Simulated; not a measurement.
# GaB2Sb3: a trial structure relaxed, part 2 of 3

Aim: relax a trial structure of GaB2Sb3 and see where it ends.

DFT PBE, scalar-relativistic, plane waves, PAW. The steps go on from the part before.

**3. Coarse relaxation**

The input, input.yaml:

```yaml
crystal:
  lattice:
    - [3.88378932, 0.0, 0.0]
    - [-1.94189466, 3.36346021, 0.0]
    - [0.0, 0.0, 9.5133021]
  atoms:
    - { symbol: Ga, position: [0.66666667, 0.33333333, 0.33333333] }
    - { symbol: B, position: [0.0, 0.0, 0.0] }
    - { symbol: B, position: [0.33333333, 0.66666667, 0.66666667] }
    - { symbol: Sb, position: [0.0, 0.0, 0.25] }
    - { symbol: Sb, position: [0.66666667, 0.33333333, 0.58333333] }
    - { symbol: Sb, position: [0.33333333, 0.66666667, 0.91666667] }
basis:
  ecutwfc: 420
kpoints:
  mp_grid: { grid: [6, 6, 2] }
hamiltonian:
  xc: pbe
scf:
  occupations: { method: gaussian, width: 0.1 }
  lower_state_search: "off"
output:
  forces: true
  stress: true
  eigenvalues: true
relax:
  adjacent_minimum: "off"
  f_tol: 0.04
  max_steps: 70
  cell: { stress_tol: 0.4 }
```

Started as:

```console
> dft run input.yaml --threads 1 --pin off --max-ram 2560MiB --backend cpu --events-out ev --progress --plain --runs-dir out
```

The log of the run:

```text
Warning: RAYON_NUM_THREADS=1 ignored (pool sized by the plan → 1); use --threads N
Engine: dft, x86_64-unknown-linux-gnu
Pseudopotentials: kind: paw
Pseudopotential: Ga, paw, valence charge 13, recommended cutoff 420 eV (normal), Ga.paw
Pseudopotential: B, paw, valence charge 3, recommended cutoff 420 eV (normal), B.paw
Pseudopotential: Sb, paw, valence charge 15, recommended cutoff 420 eV (normal), Sb.paw
Functional definition: PBE
  parameter kappa = 0.804
  parameter beta = 0.06672455060314922
  exchange = pbe_x(kappa = kappa, mu = beta*pi^2/3)
  correlation = pbe_c(beta = beta)
Crystal: 6 atoms, lattice volume = 124.272 Å³
Basis set: ecut = 420 eV, 2515 PW (Γ), exchange–correlation on 54×54×128 points (8 copies of the dense FFT grid, shifted against one another)
Bands: 39, of which v1, the nominal top of the filled ones, is band 32 counted from 1 (31 counted from 0)
Symmetry: 6 space group operations
Space group: P3m1 (ITA 156), of the structure as read, at distance tolerance 5.0e-5 Å
k-points: 14 of 72 (time reversal used)
Non-local potential: Ga, projectors of the file, l = 0: 2, l = 1: 2, l = 2: 3, l = 3: 1
Non-local potential: B, projectors of the file, l = 0: 2, l = 1: 2, l = 2: 1
Non-local potential: Sb, projectors of the file, l = 0: 2, l = 1: 2, l = 2: 2, l = 3: 2
PAW form: soft (Blöchl's): semilocal exchange-correlation on the pseudo side does not see the compensation charge
PAW one-centre angular grid: Ga, 590 points (default); XC on 64 Gauss nodes
PAW one-centre angular grid: B, 110 points (default); XC on 64 Gauss nodes
PAW one-centre angular grid: Sb, 590 points (default); XC on 64 Gauss nodes
Initial density: superposition of atomic densities (neutral atoms: chi_scale 0, normalization atom), corrected by the library's trained network
Initial wavefunctions: pseudopotential atomic-orbital guess
Functional: x = pbe(κ = 0.804, μ = 0.2195149727645171), c = pbe(β = 0.06672455060314922)
SCF iter   1: F=—  HF=-23545.202981 eV  |F-HF|=—  |Δ(HF+E_count)|=         —  Δρ=1.85e-3  dr2=7.56e-3  ethr=1.77e-3  ⟨swp⟩=6.3  Hψ=2368  notcnv=0
preconditioner: auto → Resta (q_TF=auto, 2.443 Å⁻¹)  ε∞=3.8  [insulator: Δε(μ)=0.562 eV  Ē_g=11.652 eV  σ=0.100 eV  W_gap=1.00  n_scr=36 (ndim 8)  ℏωp=19.4 eV  f_vac=0.017  D(μ)=0.00/eV (n_scr^D=0)  ε∞_Penn≈3.8]
SCF iter   2: F=—  HF=-23545.201873 eV  |F-HF|=—  |Δ(HF+E_count)|=   1.11e-3  Δρ=9.30e-4  dr2=1.53e-3  ethr=1.18e-5  ⟨swp⟩=2.0  Hψ=1088  notcnv=0
SCF iter   3: F=—  HF=-23545.202144 eV  |F-HF|=—  |Δ(HF+E_count)|=   2.72e-4  Δρ=5.08e-4  dr2=5.09e-4  ethr=2.40e-6  ⟨swp⟩=2.2  Hψ=939  notcnv=0
SCF iter   4: F=—  HF=-23545.202462 eV  |F-HF|=—  |Δ(HF+E_count)|=   3.18e-4  Δρ=1.24e-4  dr2=3.54e-5  ethr=7.95e-7  ⟨swp⟩=2.0  Hψ=674  notcnv=0
SCF iter   5: F=—  HF=-23545.202506 eV  |F-HF|=—  |Δ(HF+E_count)|=   4.41e-5  Δρ=4.76e-5  dr2=5.48e-6  ethr=5.54e-8  ⟨swp⟩=2.0  Hψ=736  notcnv=0
SCF iter   6: F=—  HF=-23545.202509 eV  |F-HF|=—  |Δ(HF+E_count)|=   2.34e-6  Δρ=2.43e-5  dr2=8.13e-7  ethr=8.57e-9  ⟨swp⟩=2.0  Hψ=765  notcnv=0
SCF iter   7: F=-23545.202509 eV  HF=-23545.202509 eV  |F-HF|=8.50e-9  |Δ(HF+E_count)|=   2.31e-8  Δρ=7.28e-6  dr2=6.82e-8  ethr=1.56e-10  ⟨swp⟩=7.6  Hψ=2533  notcnv=0
SCF 1 converged in 7 iterations: F = -23545.202509 eV  dr2 = 6.82e-8
relax step   1: F+E_penalty+E_count = -23545.20250861 eV  Δ(F+E_penalty+E_count) = +0.000e0 eV  max|allowed force component| = 3.533e0 eV/Å  Δτ_max = 0.0000 Å  P = +7.099 GPa  Ω = 124.272 Å³  (7 SCF iters, dr2 threshold 1.00e-7 eV, accepted)
Crystal: 6 atoms, lattice volume = 128.287 Å³
Basis set: ecut = 420 eV, 2539 PW (Γ), exchange–correlation on 54×54×128 points (8 copies of the dense FFT grid, shifted against one another)
Initial density: handed on by an earlier stage of this run
Initial wavefunctions: those handed on with the density
iter 1 solved again at ethr=1.83e-4 eV; its pass at ethr=3.10e-3 eV (dr2=1.17e-1 eV) is discarded
SCF iter   1: F=—  HF=-23546.107174 eV  |F-HF|=—  |Δ(HF+E_count)|=         —  Δρ=9.92e-3  dr2=1.20e-1  ethr=1.83e-4  ⟨swp⟩=1.1  Hψ=2791  notcnv=0
preconditioner: auto → Resta (q_TF=auto, 2.430 Å⁻¹)  ε∞=3.8  [insulator: Δε(μ)=0.217 eV  Ē_g=11.389 eV  σ=0.100 eV  W_gap=0.87  n_scr=36 (ndim 8)  ℏωp=19.1 eV  f_vac=0.022  D(μ)=0.18/eV (n_scr^D=0)  ε∞_Penn≈3.8]
SCF iter   2: F=—  HF=-23546.089055 eV  |F-HF|=—  |Δ(HF+E_count)|=   1.81e-2  Δρ=5.50e-3  dr2=3.18e-2  ethr=1.83e-4  ⟨swp⟩=1.9  Hψ=595  notcnv=0
preconditioner: auto → LDOS  [metal: Δε(μ)=0.070 eV  Ē_g=11.344 eV  σ=0.100 eV  W_gap=0.38  n_scr=36 (ndim 8)  ℏωp=19.1 eV  f_vac=0.020  D(μ)=0.56/eV (n_scr^D=2)  β→1.0]
SCF iter   3: F=—  HF=-23546.092015 eV  |F-HF|=—  |Δ(HF+E_count)|=   2.96e-3  Δρ=2.29e-3  dr2=2.64e-2  ethr=4.98e-5  ⟨swp⟩=2.0  Hψ=921  notcnv=0
SCF iter   4: F=—  HF=-23546.086548 eV  |F-HF|=—  |Δ(HF+E_count)|=   5.47e-3  Δρ=6.86e-4  dr2=3.16e-3  ethr=4.12e-5  ⟨swp⟩=2.0  Hψ=861  notcnv=0
SCF iter   5: F=—  HF=-23546.086124 eV  |F-HF|=—  |Δ(HF+E_count)|=   4.24e-4  Δρ=2.63e-4  dr2=1.35e-4  ethr=4.93e-6  ⟨swp⟩=1.7  Hψ=633  notcnv=0  defer=1
SCF iter   6: F=—  HF=-23546.086114 eV  |F-HF|=—  |Δ(HF+E_count)|=   9.99e-6  Δρ=5.78e-5  dr2=5.30e-6  ethr=2.11e-7  ⟨swp⟩=2.0  Hψ=982  notcnv=0  defer=1
SCF iter   7: F=-23546.086113 eV  HF=-23546.086113 eV  |F-HF|=2.82e-8  |Δ(HF+E_count)|=   8.09e-7  Δρ=1.92e-5  dr2=5.17e-7  ethr=9.37e-10  ⟨swp⟩=6.9  Hψ=2809  notcnv=0
SCF 2 converged in 7 iterations: F = -23546.086113 eV  dr2 = 5.17e-7
relax step   2: F+E_penalty+E_count = -23546.08611288 eV  Δ(F+E_penalty+E_count) = -8.836e-1 eV  max|allowed force component| = 7.162e-1 eV/Å  Δτ_max = 0.1949 Å  P = +2.134 GPa  Ω = 128.287 Å³  energy of the carried Pulay correction = -1.758e-3 eV  (7 SCF iters, dr2 threshold 6.00e-7 eV, accepted)
Crystal: 6 atoms, lattice volume = 129.718 Å³
Basis set: ecut = 420 eV, 2553 PW (Γ), exchange–correlation on 54×54×128 points (8 copies of the dense FFT grid, shifted against one another)
iter 1 solved again at ethr=5.85e-5 eV; its pass at ethr=3.10e-3 eV (dr2=3.74e-2 eV) is discarded
SCF iter   1: F=—  HF=-23546.196888 eV  |F-HF|=—  |Δ(HF+E_count)|=         —  Δρ=5.71e-3  dr2=3.86e-2  ethr=5.85e-5  ⟨swp⟩=2.0  Hψ=2780  notcnv=0
preconditioner: auto → LDOS  [insulator: Δε(μ)=0.106 eV  Ē_g=11.206 eV  σ=0.100 eV  W_gap=0.50  n_scr=36 (ndim 8)  ℏωp=19.0 eV  f_vac=0.019  D(μ)=1.00/eV (n_scr^D=2)  ε∞_Penn≈3.9  β→1.0]
SCF iter   2: F=—  HF=-23546.199366 eV  |F-HF|=—  |Δ(HF+E_count)|=   2.48e-3  Δρ=2.76e-3  dr2=3.23e-2  ethr=5.85e-5  ⟨swp⟩=2.1  Hψ=1093  notcnv=0
SCF iter   3: F=—  HF=-23546.192078 eV  |F-HF|=—  |Δ(HF+E_count)|=   7.29e-3  Δρ=9.26e-4  dr2=2.92e-3  ethr=5.04e-5  ⟨swp⟩=2.0  Hψ=1047  notcnv=0
SCF iter   4: F=—  HF=-23546.191563 eV  |F-HF|=—  |Δ(HF+E_count)|=   5.14e-4  Δρ=1.84e-4  dr2=1.09e-4  ethr=4.56e-6  ⟨swp⟩=2.0  Hψ=910  notcnv=0
SCF iter   5: F=—  HF=-23546.191552 eV  |F-HF|=—  |Δ(HF+E_count)|=   1.14e-5  Δρ=7.52e-5  dr2=6.40e-6  ethr=1.71e-7  ⟨swp⟩=2.0  Hψ=784  notcnv=0
SCF iter   6: F=-23546.191549 eV  HF=-23546.191549 eV  |F-HF|=2.56e-8  |Δ(HF+E_count)|=   2.31e-6  Δρ=1.86e-5  dr2=4.56e-7  ethr=9.37e-10  ⟨swp⟩=6.2  Hψ=2878  notcnv=0
SCF 3 converged in 6 iterations: F = -23546.191549 eV  dr2 = 4.56e-7
relax step   3: F+E_penalty+E_count = -23546.19154935 eV  Δ(F+E_penalty+E_count) = -1.054e-1 eV  max|allowed force component| = 2.431e-1 eV/Å  Δτ_max = 0.1058 Å  P = +0.394 GPa  Ω = 129.718 Å³  energy of the carried Pulay correction = -2.371e-3 eV  (6 SCF iters, dr2 threshold 6.00e-7 eV, accepted)
Crystal: 6 atoms, lattice volume = 130.513 Å³
Basis set: ecut = 420 eV, 2565 PW (Γ), exchange–correlation on 54×54×128 points (8 copies of the dense FFT grid, shifted against one another)
iter 1 solved again at ethr=2.70e-6 eV; its pass at ethr=3.10e-3 eV (dr2=1.73e-3 eV) is discarded
SCF iter   1: F=—  HF=-23546.200819 eV  |F-HF|=—  |Δ(HF+E_count)|=         —  Δρ=1.15e-3  dr2=1.86e-3  ethr=2.70e-6  ⟨swp⟩=1.9  Hψ=2710  notcnv=0
preconditioner: auto → LDOS  [metal: Δε(μ)=0.031 eV  Ē_g=11.189 eV  σ=0.100 eV  W_gap=0.17  n_scr=36 (ndim 8)  ℏωp=19.0 eV  f_vac=0.017  D(μ)=1.17/eV (n_scr^D=2)  β→1.0]
SCF iter   2: F=—  HF=-23546.200762 eV  |F-HF|=—  |Δ(HF+E_count)|=   5.75e-5  Δρ=6.63e-4  dr2=1.50e-3  ethr=2.70e-6  ⟨swp⟩=3.2  Hψ=1130  notcnv=0
SCF iter   3: F=—  HF=-23546.200425 eV  |F-HF|=—  |Δ(HF+E_count)|=   3.36e-4  Δρ=1.35e-4  dr2=5.58e-5  ethr=2.34e-6  ⟨swp⟩=2.0  Hψ=676  notcnv=0
SCF iter   4: F=—  HF=-23546.200417 eV  |F-HF|=—  |Δ(HF+E_count)|=   8.68e-6  Δρ=3.75e-5  dr2=2.38e-6  ethr=8.72e-8  ⟨swp⟩=2.0  Hψ=924  notcnv=0
SCF iter   5: F=-23546.200417 eV  HF=-23546.200417 eV  |F-HF|=1.30e-8  |Δ(HF+E_count)|=   1.55e-7  Δρ=1.00e-5  dr2=1.45e-7  ethr=9.37e-10  ⟨swp⟩=7.0  Hψ=2551  notcnv=0
SCF 4 converged in 5 iterations: F = -23546.200417 eV  dr2 = 1.45e-7
relax step   4: F+E_penalty+E_count = -23546.20041654 eV  Δ(F+E_penalty+E_count) = -8.867e-3 eV  max|allowed force component| = 1.086e-1 eV/Å  Δτ_max = 0.0145 Å  P = +0.137 GPa  Ω = 130.513 Å³  energy of the carried Pulay correction = -2.709e-3 eV  (5 SCF iters, dr2 threshold 6.00e-7 eV, accepted)
Crystal: 6 atoms, lattice volume = 130.906 Å³
iter 1 solved again at ethr=5.09e-7 eV; its pass at ethr=3.10e-3 eV (dr2=3.26e-4 eV) is discarded
SCF iter   1: F=—  HF=-23546.201548 eV  |F-HF|=—  |Δ(HF+E_count)|=         —  Δρ=6.02e-4  dr2=3.70e-4  ethr=5.09e-7  ⟨swp⟩=3.1  Hψ=2693  notcnv=0
preconditioner: auto → LDOS  [metal: Δε(μ)=0.013 eV  Ē_g=11.178 eV  σ=0.100 eV  W_gap=0.07  n_scr=36 (ndim 8)  ℏωp=18.9 eV  f_vac=0.018  D(μ)=1.14/eV (n_scr^D=2)  β→1.0]
SCF iter   2: F=—  HF=-23546.201531 eV  |F-HF|=—  |Δ(HF+E_count)|=   1.63e-5  Δρ=2.38e-4  dr2=1.77e-4  ethr=5.09e-7  ⟨swp⟩=2.0  Hψ=1001  notcnv=0
SCF iter   3: F=—  HF=-23546.201492 eV  |F-HF|=—  |Δ(HF+E_count)|=   3.97e-5  Δρ=7.72e-5  dr2=2.26e-5  ethr=2.76e-7  ⟨swp⟩=2.0  Hψ=997  notcnv=0
SCF iter   4: F=-23546.201487 eV  HF=-23546.201487 eV  |F-HF|=2.89e-7  |Δ(HF+E_count)|=   4.52e-6  Δρ=1.67e-5  dr2=5.22e-7  ethr=9.37e-10  ⟨swp⟩=5.7  Hψ=2779  notcnv=0
SCF 5 converged in 4 iterations: F = -23546.201487 eV  dr2 = 5.22e-7
relax step   5: F+E_penalty+E_count = -23546.20148684 eV  Δ(F+E_penalty+E_count) = -1.070e-3 eV  max|allowed force component| = 3.230e-2 eV/Å  Δτ_max = 0.0110 Å  P = +0.023 GPa  Ω = 130.906 Å³  energy of the carried Pulay correction = -2.875e-3 eV  (4 SCF iters, dr2 threshold 6.00e-7 eV, accepted)
Basis set: ecut = 420 eV, 2565 PW (Γ), exchange–correlation on 54×54×144 points (8 copies of the dense FFT grid, shifted against one another)
Initial wavefunctions: pseudopotential atomic-orbital guess (no wavefunctions were taken with the density)
iter 1 solved again at ethr=7.11e-7 eV; its pass at ethr=3.10e-3 eV (dr2=4.55e-4 eV) is discarded
SCF iter   1: F=—  HF=-23546.202168 eV  |F-HF|=—  |Δ(HF+E_count)|=         —  Δρ=3.43e-4  dr2=4.56e-6  ethr=7.11e-7  ⟨swp⟩=2.7  Hψ=3403  notcnv=0
preconditioner: auto → LDOS  [metal: Δε(μ)=0.012 eV  Ē_g=11.180 eV  σ=0.100 eV  W_gap=0.07  n_scr=36 (ndim 8)  ℏωp=18.9 eV  f_vac=0.017  D(μ)=1.14/eV (n_scr^D=2)  β→1.0]
SCF iter   2: F=—  HF=-23546.204587 eV  |F-HF|=—  |Δ(HF+E_count)|=   2.42e-3  Δρ=2.89e-5  dr2=1.31e-6  ethr=7.13e-9  ⟨swp⟩=3.0  Hψ=1111  notcnv=0
SCF iter   3: F=—  HF=-23546.204585 eV  |F-HF|=—  |Δ(HF+E_count)|=   1.94e-6  Δρ=2.24e-5  dr2=6.19e-7  ethr=2.05e-9  ⟨swp⟩=2.0  Hψ=788  notcnv=0
SCF iter   4: F=—  HF=-23546.204586 eV  |F-HF|=—  |Δ(HF+E_count)|=   1.17e-6  Δρ=6.74e-6  dr2=6.82e-8  ethr=9.67e-10  ⟨swp⟩=2.0  Hψ=783  notcnv=0
SCF iter   5: F=—  HF=-23546.204586 eV  |F-HF|=—  |Δ(HF+E_count)|=   7.78e-8  Δρ=2.06e-6  dr2=4.92e-9  ethr=1.07e-10  ⟨swp⟩=2.0  Hψ=785  notcnv=0
SCF iter   6: F=-23546.204586 eV  HF=-23546.204586 eV  |F-HF|=5.82e-11  |Δ(HF+E_count)|=   5.74e-9  Δρ=2.87e-7  dr2=1.25e-10  ethr=6.00e-12  ⟨swp⟩=5.4  Hψ=1882  notcnv=0
SCF 6 converged in 6 iterations: F = -23546.204586 eV  dr2 = 1.25e-10
relax step   6: F+E_penalty+E_count = -23546.20458613 eV  Δ(F+E_penalty+E_count) = -3.099e-3 eV  max|allowed force component| = 3.207e-2 eV/Å  Δτ_max = 0.0000 Å  P = +0.029 GPa  Ω = 130.906 Å³  stress off target by 6.10e-2 GPa  SCF on the basis re-selected at this cell (its energy is not comparable with the rows above)  (6 SCF iters)
basis re-selected at this cell: Δ(F+E_penalty+E_count) = -3.099e-3 eV, ΔP = +0.005 GPa vs the last step (what re-selecting the basis moved, of the pressure what is left beyond the Pulay correction that the steps carried, after the strain that the cell walked since its last selection, with what the two solves' SCF thresholds leave and, on support functions, any second-order correction that the steps lacked; it is no measure of the basis error at this ecutwfc). The dense FFT grid was sized anew with the basis: this SCF ran on 27×27×72 points, the steps before it on 27×27×64, so part of this shift can come from that change (see relax.cell in the input reference). This SCF's stress stands 6.10e-2 GPa from its target on what of the cell is left free (relax.cell.stress_tol is 4.00e-1 GPa) and its largest allowed force component is 3.21e-2 eV/Å (relax.f_tol is 4.00e-2 eV/Å): within both
SCF converged after 6 iterations
Free energy (F): -23546.204586 eV
Harris-Foulkes:  -23546.204586 eV  (|F-HF|=5.82e-11)
Internal energy: -23546.198905 eV  (E = F + TS)
E sigma→0 (E₀):  -23546.201746 eV
Entropy (-TS):   -0.005681 eV (-0.947 meV/atom)
Fermi energy:    9.788635 eV
--- Per-component energies (eV) ---
  E_band       = -564.327266
  E_kinetic    = 827.122577
  E_local      = -7304.653470  (includes V_loc(G=0)·N_el)
  E_nonlocal   = 1539.331039
  E_hartree    = 3351.235046
  E_xc         = -545.853747
  E_vxc        = -419.646523  (∫ρ·V_xc dr)
  E_paw        = -15877.059118  (= ΣΔE_a)
  E_vpaw       = -1908.951393  (= ΣTr[D̂ρ^β])
  E_aug_tail   = -0.000121  (compensation charges beyond the density's cutoff)
  E_ewald      = -5536.321111
  E_smearing   = -0.005681  (= −TS)
  E_closure    = -0.000000  (closes the sum)
  Σ components = -23546.204586   (vs F -23546.204586, Δ=0.00e0)
--- Forces (eV/Å), atoms counted from 1 ---
  atom   1  Ga     0.00000000     0.00000000     0.02836093
  atom   2  B      0.00000000     0.00000000    -0.00473444
  atom   3  B      0.00000000     0.00000000     0.00068943
  atom   4  Sb    -0.00000000    -0.00000000     0.00950327
  atom   5  Sb     0.00000000    -0.00000000    -0.03207158
  atom   6  Sb     0.00000000    -0.00000000    -0.00174643
  max |Σ_I F_I| component: 1.19e-6 eV/Å
--- Stress (GPa, compression-positive) ---
        0.060966       0.000000       0.000000
       -0.000000       0.060966      -0.000000
        0.000000      -0.000000      -0.036100
  P = ⅓ Tr σ = 0.0286 GPa (0.286 kbar)
--- Band table (eV; the first three rows and the last of 14) ---
  k-point 0: bands = ["-20.1571", "-20.1363", "-20.1363", "-20.1209", "-20.1209", "-20.1034", "-20.0980", "-20.0980", "-20.0739", "-20.0739", "-19.4986", "-19.4943", "-19.4943", "-19.4637", "-19.4637", "-5.7038", "-5.6924", "-5.6924", "-5.6365", "-5.6365", "-3.5713", "-2.3363", "-1.9288", "3.1253", "3.6012", "7.4395", "7.4395", "8.1133", "8.1133", "8.9365", "9.7835", "9.9533", "9.9533", "9.9796", "11.1176", "11.7757", "11.7757", "12.4645", "12.7579"]
  k-point 1: bands = ["-20.1571", "-20.1364", "-20.1364", "-20.1209", "-20.1209", "-20.1034", "-20.0980", "-20.0980", "-20.0739", "-20.0739", "-19.4986", "-19.4943", "-19.4943", "-19.4638", "-19.4638", "-5.7037", "-5.6924", "-5.6924", "-5.6365", "-5.6365", "-3.4279", "-2.8915", "-1.2936", "1.8257", "6.0717", "6.5726", "7.4069", "7.4069", "8.2082", "8.2082", "9.7570", "9.7570", "9.7591", "10.2491", "12.2007", "12.2007", "12.2311", "12.4924", "12.5895"]
  k-point 2: bands = ["-20.1551", "-20.1375", "-20.1353", "-20.1213", "-20.1182", "-20.1019", "-20.0971", "-20.0943", "-20.0752", "-20.0738", "-19.4973", "-19.4943", "-19.4925", "-19.4644", "-19.4618", "-5.7187", "-5.6876", "-5.6871", "-5.6409", "-5.6359", "-3.2601", "-2.0340", "-1.6287", "3.1562", "3.6768", "5.7150", "6.4073", "6.8434", "7.5735", "7.7491", "8.5329", "9.2332", "10.7486", "10.8480", "11.5108", "12.2198", "12.5535", "12.6492", "13.0980"]
  k-point 13: bands = ["-20.1475", "-20.1395", "-20.1370", "-20.1161", "-20.1129", "-20.0935", "-20.0913", "-20.0888", "-20.0763", "-20.0757", "-19.4943", "-19.4918", "-19.4892", "-19.4601", "-19.4600", "-5.7603", "-5.6841", "-5.6707", "-5.6403", "-5.6400", "-0.8569", "-0.4979", "-0.3868", "2.0435", "2.1489", "2.5350", "4.6677", "4.7235", "5.4104", "6.1274", "6.1849", "6.3048", "11.9389", "12.0546", "12.3462", "12.7941", "12.8551", "13.0951", "13.8402"]
--- Relaxed structure (5 steps of the walk, 5 accepted, 1 SCFs on fresh bases) ---
  F+E_penalty+E_count = -23546.20458613 eV   max|allowed force component| = 3.207e-2 eV/Å   (the final SCF, on the basis selected at the relaxed cell)
  cell:  # Å, volume = 130.9065 Å³
    - [3.9260334535655486, 3.1266941564340268e-18, 1.199192587080563e-17]
    - [-1.9630167267827743, 3.4000447068953177, -5.9959629354028135e-18]
    - [2.93740994268832e-17, 7.281872485536686e-33, 9.806693072051344]
  atoms:
    - { symbol: Ga, position: [0.6666666666666665, 0.3333333333333332, 0.3383952507794217] }
    - { symbol: B, position: [-2.4478856581152297e-18, 8.637021817889345e-34, -0.013501951130531249] }
    - { symbol: B, position: [0.3333333333333332, 0.6666666666666664, 0.6812932263207603] }
    - { symbol: Sb, position: [-5.474955128135739e-18, 3.1445738025371075e-33, 0.21980145852120492] }
    - { symbol: Sb, position: [0.6666666666666665, 0.3333333333333332, 0.6091974947572172] }
    - { symbol: Sb, position: [0.3333333333333332, 0.6666666666666664, 0.9148145207519273] }
```

It took 15 s on 1 thread of AMD EPYC 9R45 (Zen 5), shared host; peak memory 0.46 GiB.

Step by step:

| step | energy from step 1 (eV/cell) | largest force component (eV/Å) | pressure (GPa) | volume (Å³) |
| --- | --- | --- | --- | --- |
| 1 | 0.0000 | 3.5328 | 7.10 | 124.27 |
| 2 | -0.8836 | 0.7162 | 2.13 | 128.29 |
| 3 | -0.9890 | 0.2431 | 0.39 | 129.72 |
| 4 | -0.9979 | 0.1086 | 0.14 | 130.51 |
| 5 | -0.9990 | 0.0323 | 0.02 | 130.91 |
| 6 | -1.0021 | 0.0321 | 0.03 | 130.91 |

Step 1 is the start. Step 6 repeats the geometry before it on a plane-wave basis chosen anew for that cell, so its energy need not be comparable with the rows above.

|  | before | after | change |
| --- | --- | --- | --- |
| a (Å) | 3.884 | 3.926 | +1.1 % |
| b (Å) | 3.884 | 3.926 | +1.1 % |
| c (Å) | 9.513 | 9.807 | +3.1 % |
| volume (Å³/atom) | 20.71 | 21.82 | +5.3 % |
| shortest distance (Å) | 2.378 | 2.288 | -3.8 % |
| space group (0.01 Å) | P3m1 | P3m1 | same |

Forces and stress were held to the start's 6 operations: a distortion of lower symmetry was not tested.

(Part 2 of 3 ends here.)
